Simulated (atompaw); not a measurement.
# Pseudopotential generation for Br: PAW (atompaw), PBEsol

Aim: build the potential from the settings below, then test how well it stands in for the atom: scattering, ghost states and the plane-wave cutoff that it needs.

Program: atompaw 4.2.0.5. Reference atom: PBEsol, scalar-relativistic, spherical and spin-unpolarised. All values are calculated.

## 1. The atom and the settings

The settings as typed:

- element: bromine (Br, Z = 35)
- type: PAW
- frozen core: [Ar] 3d10
- valence charge: 7
- reference configuration: 4s2 4p5
- partial waves: 4s (bound): rc 2.00 bohr; 4s channel at -0.6 Ry: rc 2.00 bohr; 4p (bound): rc 1.90 bohr; 4p channel at 1.7 Ry: rc 2.00 bohr; 4d channel at 0.4 Ry: rc 2.00 bohr
- local potential: troulliermartins scheme with l = 3 at 1 Ry, radius 1.95 bohr
- core correction: smooth core density matched at 1.20 bohr
- augmentation charge: gaussian compensation charge, radius 1.50 bohr; PAW radius 2.00 bohr; waves and projectors: custom rrkj gramschmidtortho

The nodes and maxima of the atom's own shells, from an earlier all-electron run, set the scale for the radii.

All-electron outer shells of the reference configuration (PBEsol, scalar-relativistic, ld1.x):

```csv
shell,level (eV),outermost node (bohr),outermost maximum (bohr)
3p,-173.26,0.21,0.48
3d,-66.71,–,0.43
4s,-20.13,0.67,1.41
4p,-7.85,0.70,1.66
```

## 2. Generating the potential

Br.input reads:

```
Br 35
GGA-PBESOL scalarrelativistic loggrid 1500 logderivrange -3 5 201
4 4 3 0 0 0
4 1 5
0 0 0
c
c
c
v
c
c
v
c
2
2.00 1.50 1.95 1.20
y
-0.6
n
y
1.7
n
y
0.4
n
custom rrkj gramschmidtortho gaussian
3 1 troulliermartins
2.00
2.00
1.90
2.00
2.00
PWSCFOUT
UPFDX 0.0125d0 UPFXMIN -7.d0 UPFZMESH 35.d0
END
```

Launch:

```
atompaw < Br.input > Br.log
```

The output, the file Br (summary file):

```text
 Completed calculations for Br (AE)

 Exchange-correlation type: GGA, Perdew-Burke-Ernzerhof modified (PBEsol)

 Radial integration grid is logarithmic 
 r0 =   2.4221331E-04 h =   8.4774659E-03   n =      1500 rmax =   8.0000000E+01

 Scalar relativistic calculation

 AEatom converged in  34 iterations
   nz     =  35.00
   delta  =       4.401540020293E-16

 All Electron Orbital energies:         
  n  l      occupancy      energy
  1  0      2.0000000E+00 -9.7812053E+02
  2  0      2.0000000E+00 -1.2728656E+02
  3  0      2.0000000E+00 -1.7465642E+01
  4  0      2.0000000E+00 -1.4798116E+00
  2  1      6.0000000E+00 -1.1229539E+02
  3  1      6.0000000E+00 -1.2734090E+01
  4  1      5.0000000E+00 -5.7735084E-01
  3  2      1.0000000E+01 -4.9032821E+00

 Total energy
   Total                    :    -5209.37859414551531

 ---
 Completed calculations for Br (SC)

 Exchange-correlation type: GGA, Perdew-Burke-Ernzerhof modified (PBEsol)

 Radial integration grid is logarithmic 
 r0 =   2.4221331E-04 h =   8.4774659E-03   n =      1500 rmax =   8.0000000E+01

 Scalar relativistic calculation

 SCatom converged in   4 iterations
   nz     =  35.00
   delta  =       5.635821367743E-17

 Valence Electron Orbital energies:         
  n  l      occupancy      energy
   4  0      2.0000000E+00 -1.4798116E+00
   4  1      5.0000000E+00 -5.7735084E-01

 Total energy
   Total                    :    -5209.37859414419108
   Valence                  :     -200.74253034629993

 PAW parameters: 
       lmax =            2
         rc =    2.0021287967423596     
        irc =         1065
   rc_shape =    1.5007076379299709     
    rc_vloc =    1.9518458192945478     
    rc_core =    1.2037995431352766     
   Vloc: Norm-conserving Troullier-Martins with l= 3;e=   1.0000E+00
   Projector type: RRKJ pseudization + Gram-Schmidt ortho.
   Gaussian compensation charge shape with gausstol =   1.0000E-04

 Number of basis functions     5
 No.   n  nodes  l      Energy         Cp coeff         Occ
  1    4    3    0   -0.1479812E+01  0.1000000E+01  0.2000000E+01
  2  999    4    0   -0.6000000E+00  0.2634055E-02  0.0000000E+00
  3    4    2    1   -0.5773508E+00  0.1000000E+01  0.5000000E+01
  4  999    3    1    0.1700000E+01  0.1683556E-01  0.0000000E+00
  5  999    1    2    0.4000000E+00  0.1000000E+01  0.0000000E+00

 Eigenvalues of overlap operator (in the basis of projectors):
    1        2.29479800E-03
    2        1.70227751E-02
    3        4.78847687E-01
    4        2.13368371E+00
    5        5.66151278E+00

 Orbital leakage outside PAW augmentation regions
   orb  is_core?  %out_of_sphere
   1 0    T           0.00
   2 0    T           0.00
   3 0    T           0.00
   4 0    F          25.93
   2 1    T           0.00
   3 1    T           0.01
   4 1    F          47.80
   3 2    T           0.12

 Summary of PAW energies
   Total valence energy     :   -200.74272477878793
   Smooth energy            :     77.48970458902242
   One center               :   -278.23242936781037
   Smooth kinetic           :     10.67026702564139
   Vloc energy              :      4.06759730107330
   Smooth exch-corr         :    -14.58543236405276
   One-center xc            :   -166.09345573303963

  Detected negative values for pseudo core + nhat
    which may cause trouble 
  Please try reducing rc_core and or adjusting compensation charge shape
```

Wall time 3.3 s (1 thread, shared host).

All-electron and pseudo partial waves u(r) = r·R(r), from the program's wave files:

| r (bohr) | 4p AE | 4p PS | 4s AE | 4s PS |
| --- | --- | --- | --- | --- |
| 0.077 | 0.1958 | 0.0058 | 0.1348 | 0.1079 |
| 0.154 | 0.1289 | 0.0229 | 0.2389 | 0.2143 |
| 0.231 | -0.0861 | 0.0507 | -0.0282 | 0.3177 |
| 0.308 | -0.2593 | 0.0881 | -0.2949 | 0.4165 |
| 0.385 | -0.3347 | 0.1339 | -0.4205 | 0.5095 |
| 0.462 | -0.3217 | 0.1863 | -0.4051 | 0.5956 |
| 0.538 | -0.2493 | 0.2428 | -0.2951 | 0.6727 |
| 0.615 | -0.1415 | 0.3029 | -0.1321 | 0.7422 |
| 0.692 | -0.0187 | 0.3641 | 0.0489 | 0.8023 |
| 0.769 | 0.1060 | 0.4244 | 0.2258 | 0.8527 |
| 0.846 | 0.2244 | 0.4823 | 0.3859 | 0.8932 |
| 0.923 | 0.3320 | 0.5362 | 0.5230 | 0.9240 |
| 1.000 | 0.4265 | 0.5850 | 0.6351 | 0.9453 |
| 1.077 | 0.5072 | 0.6279 | 0.7224 | 0.9576 |
| 1.154 | 0.5745 | 0.6644 | 0.7872 | 0.9614 |
| 1.231 | 0.6289 | 0.6942 | 0.8314 | 0.9575 |
| 1.308 | 0.6715 | 0.7174 | 0.8581 | 0.9467 |
| 1.385 | 0.7035 | 0.7344 | 0.8698 | 0.9299 |
| 1.462 | 0.7260 | 0.7456 | 0.8690 | 0.9081 |
| 1.538 | 0.7401 | 0.7515 | 0.8583 | 0.8825 |
| 1.615 | 0.7472 | 0.7531 | 0.8395 | 0.8532 |
| 1.692 | 0.7483 | 0.7507 | 0.8144 | 0.8214 |
| 1.769 | 0.7441 | 0.7448 | 0.7848 | 0.7877 |
| 1.846 | 0.7357 | 0.7358 | 0.7518 | 0.7527 |
| 1.923 | 0.7238 | 0.7238 | 0.7166 | 0.7167 |
| 2.000 | 0.7090 | 0.7090 | 0.6801 | 0.6801 |

## 3. Logarithmic derivatives

Taken from the files of the generation run. The phase is arctan(r·u′/u) with u = r·R, unwrapped, with energies in Ry. A pole is an energy at which the radial function vanishes at the test radius. The pseudo phase is shifted by a multiple of π to meet the all-electron one at the reference energy. Levels narrower than the energy grid can be missing from the poles. The last column is the largest difference on the grid between −1 and +1 Ry.

| channel | radius (bohr) | reference (Ry) | poles AE | poles PS | window around the reference with phases within 0.05 rad (Ry) | largest difference near zero (rad) |
| --- | --- | --- | --- | --- | --- | --- |
| s | 2.00 | -1.48 | 0.29 | 0.29 | below 3.6 | 0.000 |
| p | 2.00 | -0.58 | 1.94 | 1.93 | the whole range | 0.000 |
| d | 2.00 | 0.40 | 4.74 | 4.28 | the whole range | 0.003 |

Phases (rad) along the scan:

| E (Ry) | d AE | d PS | s AE | s PS |
| --- | --- | --- | --- | --- |
| -3.00 | 1.297 | 1.291 | 0.980 | 0.980 |
| -2.52 | 1.274 | 1.268 | 0.703 | 0.702 |
| -2.04 | 1.245 | 1.240 | 0.010 | 0.009 |
| -1.56 | 1.208 | 1.204 | -0.861 | -0.861 |
| -1.08 | 1.158 | 1.155 | -1.252 | -1.252 |
| -0.60 | 1.086 | 1.084 | -1.422 | -1.422 |
| -0.12 | 0.973 | 0.972 | -1.517 | -1.517 |
| 0.36 | 0.777 | 0.777 | -1.579 | -1.579 |
| 0.84 | 0.398 | 0.395 | -1.626 | -1.627 |
| 1.32 | -0.245 | -0.264 | -1.666 | -1.667 |
| 1.80 | -0.824 | -0.854 | -1.702 | -1.705 |
| 2.28 | -1.138 | -1.167 | -1.739 | -1.744 |
| 2.76 | -1.305 | -1.334 | -1.779 | -1.790 |
| 3.24 | -1.406 | -1.437 | -1.825 | -1.850 |
| 3.72 | -1.475 | -1.508 | -1.883 | -1.946 |
| 4.20 | -1.526 | -1.563 | -1.963 | -2.163 |
| 4.68 | -1.567 | -1.610 | -2.081 | -3.130 |

## 4. Cutoff and ghost test in a Bessel basis

A separate test, outside the generator: the pseudo-atom's Hamiltonian at the reference potential is diagonalised in spherical Bessel functions j_l(qr) that vanish at 20 bohr, with q² up to the cutoff.

All-electron valence levels (Ry): 4s -1.4798, 4p -0.5774. The lowest levels of each channel (Ry) by cutoff; the last column sums, over occupied levels, occupation times the distance from the level at 400 Ry. A positive value at high cutoff is not a bound level.

```
cutoff (Ry)     s #1     p #1    d #1    f #1  Σ f·Δε (mRy)
          8  -1.4764  -0.5453  0.0714  0.1177         167.0
         12  -1.4795  -0.5707  0.0713  0.1177          33.7
         15  -1.4797  -0.5756  0.0713  0.1177           8.7
         21  -1.4798  -0.5771  0.0713  0.1177           1.1
         25  -1.4798  -0.5773  0.0713  0.1177           0.4
         35  -1.4799  -0.5773  0.0713  0.1177           0.2
        400  -1.4799  -0.5773  0.0713  0.1177           0.0
```

The sum stays within 10 mRy from 15 Ry and within 1 mRy from 25 Ry. The sum leaves out empty levels, which can need more. Ghost test: no level below the all-electron spectrum of its channel (s, p, d, f tested).

## 5. Summary of results

| quantity | value |
| --- | --- |
| cutoffs for 10 and 1 mRy, occupied levels | 15 Ry and 25 Ry |
| bound ghosts | none found |
| largest phase difference near zero energy, channels read | 0.003 rad |
| lowest eigenvalue of the overlap (Bessel basis) | 0.337 (s) |
| share of valence orbitals outside the PAW sphere | 4s 26 %, 4p 48 % |
| UPF file | not written |

In words: It counts as soft on the atom at that tolerance, with 15 Ry needed at the looser tolerance. The slowest occupied level is 4p: taken alone it needs 18 Ry to come within 1 mRy, against 12 Ry for 4s. It is free of bound ghosts as far as tested. Near zero energy the phases of the channels with partial waves agree within 0.003 rad. The pseudo core plus compensation charge is negative at some radii, so no UPF file was written. These are tests on the free atom; a crystal test is still owed.
